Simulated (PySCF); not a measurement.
# C₆H₆N₆V (+2): ligand-field states, part 2 of 2

PySCF 2.14.0. Atoms count from 0. The steps go on from the part before.

## 6. Ligand-field states: state-averaged CASSCF (axial bond length × 1.1)

What the job is given:

```
{"job": {"kind": "lf", "basis": {"metal": "x2c-TZVPall", "ligand": "x2c-SVPall"}, "nevpt": true, "reuse": true}, "charge": 2, "metal": "V", "open_shell": "d3"}
V      0.000000     0.000000     0.000000
N      0.000000     0.000000     2.431000
C      0.000000     0.000000     3.581000
H      0.000000     0.000000     4.661000
N      0.000000     0.000000    -2.431000
C      0.000000     0.000000    -3.581000
H      0.000000     0.000000    -4.661000
N      2.210000     0.000000     0.000000
C      3.360000     0.000000     0.000000
H      4.440000     0.000000     0.000000
N     -2.210000     0.000000     0.000000
C     -3.360000     0.000000     0.000000
H     -4.440000     0.000000     0.000000
N      0.000000     2.210000     0.000000
C      0.000000     3.360000     0.000000
H      0.000000     4.440000     0.000000
N     -0.000000    -2.210000     0.000000
C     -0.000000    -3.360000     0.000000
H     -0.000000    -4.440000     0.000000
```

Level: state-averaged CASSCF of the metal d shell, SC-NEVPT2 on the averaged canonical orbitals, state-interaction spin-orbit coupling.

What it wrote:

```text
basis functions 246, electrons 105, active (3e, 5o)
start from the orbitals of the previous structure
stage 1: DIIS on the effective Fock matrix, level shift 0.30
cycle   1  E = -1504.5248039525  dE = -1.505e+03  max|g| = 1.140e+00
cycle   2  E = -1504.8392486145  dE = -3.144e-01  max|g| = 1.876e-01
cycle   3  E = -1504.8547070627  dE = -1.546e-02  max|g| = 4.943e-02
cycle   4  E = -1504.8564277097  dE = -1.721e-03  max|g| = 1.640e-02
cycle   5  E = -1504.8566799599  dE = -2.523e-04  max|g| = 6.937e-03
cycle   6  E = -1504.8567401177  dE = -6.016e-05  max|g| = 3.198e-03
cycle   7  E = -1504.8567520155  dE = -1.190e-05  max|g| = 1.471e-03
cycle   8  E = -1504.8567550099  dE = -2.994e-06  max|g| = 6.534e-04
cycle   9  E = -1504.8567556436  dE = -6.337e-07  max|g| = 2.611e-04
cycle  10  E = -1504.8567557551  dE = -1.115e-07  max|g| = 1.118e-04
cycle  11  E = -1504.8567557758  dE = -2.065e-08  max|g| = 6.779e-05
cycle  12  E = -1504.8567557811  dE = -5.370e-09  max|g| = 4.481e-05
cycle  13  E = -1504.8567557834  dE = -2.261e-09  max|g| = 2.583e-05
cycle  14  E = -1504.8567557847  dE = -1.339e-09  max|g| = 1.537e-05
cycle  15  E = -1504.8567557852  dE = -4.338e-10  max|g| = 9.185e-06
converged average energy = -1504.8567557852

 mult deg   label        CASSCF/cm-1   NEVPT2/cm-1
   4   1   4B1g                0.0           0.0
   4   2   4Eg              8336.6       10217.4
   2   1   2A1g            15459.9       13855.8
   2   1   2B1g            15500.8       13935.9
   4   1   4B2g            11695.8       14200.6
   2   2   2Eg             16300.7       14803.6
   2   1   2A2g            16407.3       14893.8
   4   1   4A2g            14567.2       16529.1
   4   2   4Eg             16878.9       19663.1
   2   2   2Eg             21504.8       19757.7
   2   1   2B2g            21521.9       19891.2
   2   1   2A1g            22215.1       22354.7
   2   2   2Eg             24245.2       24365.5
   2   2   2Eg             26345.3       26152.0
   4   1   4A2g            26066.5       27251.3
   2   1   2B1g            28077.5       27584.0
   2   1   2B2g            27080.9       27799.5
   2   1   2A2g            27217.9       27811.6
   4   2   4Eg             27430.1       28112.0
   2   1   2A1g            28384.1       28155.6
   2   1   2A2g            30930.8       30694.2
   2   2   2Eg             32527.3       32814.8
   2   1   2B2g            34036.5       33896.9
   2   2   2Eg             36090.3       37815.2
   2   1   2B2g            41114.8       38304.9
   2   1   2A2g            36696.0       38498.8
   2   1   2B1g            41172.4       39098.1
   2   2   2Eg             39251.5       39362.6
   2   2   2Eg             42808.1       40993.6
   2   1   2B1g            43179.9       43663.6
   2   1   2A1g            44393.1       44007.1
   2   2   2Eg             47234.7       45845.0
   2   1   2A2g            47140.9       45963.9
   2   1   2B1g            63151.8       57590.0
   2   1   2A1g            62843.1       58863.8
   2   2   2Eg             65382.5       60447.1
   2   1   2B2g            69609.3       64813.3

spin-orbit levels / cm-1
      0.00  x2  4B1g 1.00
      0.48  x2  4B1g 1.00
  10138.06  x2  4Eg 1.00
  10194.59  x2  4Eg 1.00
  10243.14  x2  4Eg 1.00
  10288.17  x2  4Eg 1.00
  13855.44  x2  2B1g 0.81 4B2g 0.19
  13866.91  x2  2A1g 0.99
  14191.54  x2  4B2g 0.98
  14271.33  x2  4B2g 0.79 2B1g 0.18
  14781.43  x2  2Eg 0.97
  14810.67  x2  2Eg 0.76 2A2g 0.22
  14919.54  x2  2A2g 0.78 2Eg 0.22
  16530.93  x2  4A2g 0.99
  16537.60  x2  4A2g 0.99
  19569.92  x2  4Eg 0.86 2B2g 0.11 2Eg 0.03
  19593.01  x2  4Eg 0.74 2Eg 0.24
  19617.74  x2  4Eg 0.66 2Eg 0.34
  19725.81  x2  4Eg 1.00
  19808.63  x2  2Eg 0.59 4Eg 0.24 2B2g 0.16
  19845.99  x2  2Eg 0.66 4Eg 0.34
  19978.09  x2  2B2g 0.71 4Eg 0.15 2Eg 0.14
  22371.92  x2  2A1g 0.99
  24366.87  x2  2Eg 1.00
  24372.31  x2  2Eg 1.00
  26110.64  x2  2Eg 0.99
  26164.14  x2  2Eg 0.98
  27252.85  x2  4A2g 0.98
  27272.66  x2  4A2g 0.98
  27565.23  x2  2B1g 0.92 2B2g 0.04 4Eg 0.04
```

Run time: 48 s. Hardware: 1 thread of Arm Neoverse N1, shared host; peak memory 0.67 GiB.

Key values:

| quantity | value |
| --- | --- |
| spin-orbit constant ζ | 168 cm⁻¹ |

Powder susceptibility:

| T (K) | χT (cm³ K/mol) | μ(eff) |
| --- | --- | --- |
| 2 | 1.805 | 3.80 |
| 20 | 1.815 | 3.81 |
| 100 | 1.827 | 3.82 |
| 300 | 1.857 | 3.85 |

## 7. Ligand-field states: state-averaged CASSCF (axial bond length × 1.2)

The job, as its differences from that of step 6:

```diff
@@ -2,8 +2,8 @@
 V      0.000000     0.000000     0.000000
-N      0.000000     0.000000     2.431000
-C      0.000000     0.000000     3.581000
-H      0.000000     0.000000     4.661000
-N      0.000000     0.000000    -2.431000
-C      0.000000     0.000000    -3.581000
-H      0.000000     0.000000    -4.661000
+N      0.000000     0.000000     2.652000
+C      0.000000     0.000000     3.802000
+H      0.000000     0.000000     4.882000
+N      0.000000     0.000000    -2.652000
+C      0.000000     0.000000    -3.802000
+H      0.000000     0.000000    -4.882000
 N      2.210000     0.000000     0.000000
```

With the program's defaults for keys left out, this is: state-averaged CASSCF of the metal d shell, SC-NEVPT2 on the averaged canonical orbitals, state-interaction spin-orbit coupling.

What it wrote:

```text
basis functions 246, electrons 105, active (3e, 5o)
start from the orbitals of the previous structure
stage 1: DIIS on the effective Fock matrix, level shift 0.30
cycle   1  E = -1504.2643085558  dE = -1.504e+03  max|g| = 1.256e+00
cycle   2  E = -1504.8131893874  dE = -5.489e-01  max|g| = 2.311e-01
cycle   3  E = -1504.8480303613  dE = -3.484e-02  max|g| = 7.470e-02
cycle   4  E = -1504.8527387205  dE = -4.708e-03  max|g| = 3.000e-02
cycle   5  E = -1504.8535005304  dE = -7.618e-04  max|g| = 1.336e-02
cycle   6  E = -1504.8536859606  dE = -1.854e-04  max|g| = 5.950e-03
cycle   7  E = -1504.8537217022  dE = -3.574e-05  max|g| = 2.752e-03
cycle   8  E = -1504.8537302642  dE = -8.562e-06  max|g| = 1.233e-03
cycle   9  E = -1504.8537320802  dE = -1.816e-06  max|g| = 5.049e-04
cycle  10  E = -1504.8537324186  dE = -3.384e-07  max|g| = 2.364e-04
cycle  11  E = -1504.8537324926  dE = -7.400e-08  max|g| = 1.450e-04
cycle  12  E = -1504.8537325133  dE = -2.070e-08  max|g| = 9.112e-05
cycle  13  E = -1504.8537325241  dE = -1.083e-08  max|g| = 5.426e-05
cycle  14  E = -1504.8537325297  dE = -5.552e-09  max|g| = 3.011e-05
cycle  15  E = -1504.8537325316  dE = -1.911e-09  max|g| = 1.860e-05
cycle  16  E = -1504.8537325323  dE = -7.092e-10  max|g| = 1.023e-05
cycle  17  E = -1504.8537325326  dE = -2.744e-10  max|g| = 5.581e-06
converged average energy = -1504.8537325326

 mult deg   label        CASSCF/cm-1   NEVPT2/cm-1
   4   1   4B1g                0.0           0.0
   4   2   4Eg              6018.1        7179.9
   4   1   4A2g            11727.2       12953.5
   2   1   2A1g            15495.2       13839.7
   2   1   2B1g            15606.0       14035.6
   4   1   4B2g            11765.1       14069.4
   2   2   2Eg             16302.3       14808.6
   2   1   2A2g            16502.5       14977.2
   4   2   4Eg             15479.8       18092.1
   2   2   2Eg             20641.1       19055.2
   2   1   2B2g            20771.4       19304.2
   2   1   2A1g            20318.3       19639.4
   2   2   2Eg             21875.0       21171.9
   2   2   2Eg             25116.5       24027.2
   4   1   4A2g            23615.9       24176.1
   2   1   2B1g            26520.0       25387.9
   2   1   2A2g            25517.4       25452.7
   2   1   2B2g            25615.2       25520.4
   4   2   4Eg             26261.7       26132.0
   2   1   2A1g            27975.8       27551.9
   2   1   2A2g            29740.0       29366.5
   2   1   2B2g            30480.2       29761.6
   2   2   2Eg             31426.3       31629.5
   2   2   2Eg             33308.0       34300.6
   2   1   2A2g            34538.8       35593.1
   2   1   2B2g            39423.8       35834.9
   2   2   2Eg             38599.0       38614.6
   2   1   2B1g            38195.1       38706.3
   2   1   2B1g            41347.5       38769.4
   2   2   2Eg             42006.0       39391.0
   2   1   2A1g            42119.6       41224.4
   2   2   2Eg             44660.4       42174.2
   2   1   2A2g            44846.8       42991.3
   2   1   2B1g            62262.2       55742.3
   2   1   2A1g            60572.6       56023.9
   2   2   2Eg             63314.7       58137.5
   2   1   2B2g            70046.6       64909.8

spin-orbit levels / cm-1
      0.00  x2  4B1g 1.00
      1.30  x2  4B1g 1.00
   7085.77  x2  4Eg 1.00
   7154.39  x2  4Eg 1.00
   7217.16  x2  4Eg 1.00
   7275.83  x2  4Eg 1.00
  12947.36  x2  4A2g 0.99
  12952.69  x2  4A2g 0.99
  13847.03  x2  2A1g 0.99
  13883.97  x2  2B1g 0.55 4B2g 0.45
  14062.94  x2  4B2g 0.98
  14206.12  x2  4B2g 0.54 2B1g 0.44
  14808.27  x2  2Eg 0.97
  14823.04  x2  2Eg 0.88 2A2g 0.10
  14996.09  x2  2A2g 0.89 2Eg 0.10
  18047.23  x2  4Eg 0.99
  18082.46  x2  4Eg 0.98
  18113.72  x2  4Eg 0.98
  18147.77  x2  4Eg 0.99
  19032.00  x2  2Eg 0.97
  19109.07  x2  2Eg 0.98
  19327.30  x2  2B2g 0.98
  19666.83  x2  2A1g 0.98
  21170.15  x2  2Eg 1.00
  21194.22  x2  2Eg 1.00
  23947.02  x2  2Eg 0.89 4A2g 0.11
  23976.72  x2  2Eg 0.69 4A2g 0.30
  24212.76  x2  4A2g 0.89 2Eg 0.11
  24277.98  x2  4A2g 0.69 2Eg 0.30
  25384.70  x2  2B1g 0.93 2B2g 0.06
```

Run time: 50 s. Hardware: 1 thread of Arm Neoverse N1, shared host; peak memory 0.68 GiB.

From this job:

| quantity | value |
| --- | --- |
| spin-orbit constant ζ | 168 cm⁻¹ |

Powder susceptibility:

| T (K) | χT (cm³ K/mol) | μ(eff) |
| --- | --- | --- |
| 2 | 1.739 | 3.73 |
| 20 | 1.795 | 3.79 |
| 100 | 1.812 | 3.81 |
| 300 | 1.852 | 3.85 |

## 8. Ligand field across the series

From the NEVPT2 states (cm⁻¹; the spread is that of the fitted one-electron ligand-field levels):

| step | setting | ground state | next state | orbital spread | Racah B | ζ | μ(eff), 300 K |
| --- | --- | --- | --- | --- | --- | --- | --- |
| 2 | as given | 4A2g | 2Eg at 13737 | 12671 | 875 | 167 | 3.86 |
| 3 | axial bond length × 0.9 | 4B1g | 2A1g at 13264 | 19598 | 887 | 164 | 3.86 |
| 4 | axial bond length × 0.95 | 4B1g | 2A1g at 13564 | 15831 | 885 | 166 | 3.86 |
| 5 | axial bond length × 1.05 | 4B1g | 4Eg at 12199 | 12583 | 858 | 168 | 3.86 |
| 6 | axial bond length × 1.1 | 4B1g | 4Eg at 10217 | 12628 | 840 | 168 | 3.85 |
| 7 | axial bond length × 1.2 | 4B1g | 4Eg at 7180 | 12881 | 816 | 168 | 3.85 |

## 9. Summary of results

The summary covers parts 1 to 2.

```
                                                                 quantity       value
                    spin-orbit constant ζ (step 2, state-averaged CASSCF)    167 cm⁻¹
        ground multiplicity, μ(eff) at 300 K (step 2, 6 donors at 2.21 Å)  4, 3.86 μB
ground multiplicity, μ(eff) at 300 K (step 3, 6 donors at 1.99 to 2.21 Å)  4, 3.86 μB
ground multiplicity, μ(eff) at 300 K (step 4, 6 donors at 2.10 to 2.21 Å)  4, 3.86 μB
ground multiplicity, μ(eff) at 300 K (step 5, 6 donors at 2.21 to 2.32 Å)  4, 3.86 μB
ground multiplicity, μ(eff) at 300 K (step 6, 6 donors at 2.21 to 2.43 Å)  4, 3.85 μB
ground multiplicity, μ(eff) at 300 K (step 7, 6 donors at 2.21 to 2.65 Å)  4, 3.85 μB
```

**Reading.** In step 2, χT goes from 1.83 at 2 K to 1.86 cm³ K/mol at 300 K: nearly flat, so one level governs the whole range. The spread of the ligand-field levels runs from 12583 cm⁻¹ (axial bond length × 1.05) to 19598 cm⁻¹ (axial bond length × 0.9); μ(eff) at 300 K: 3.85 to 3.86 μB.
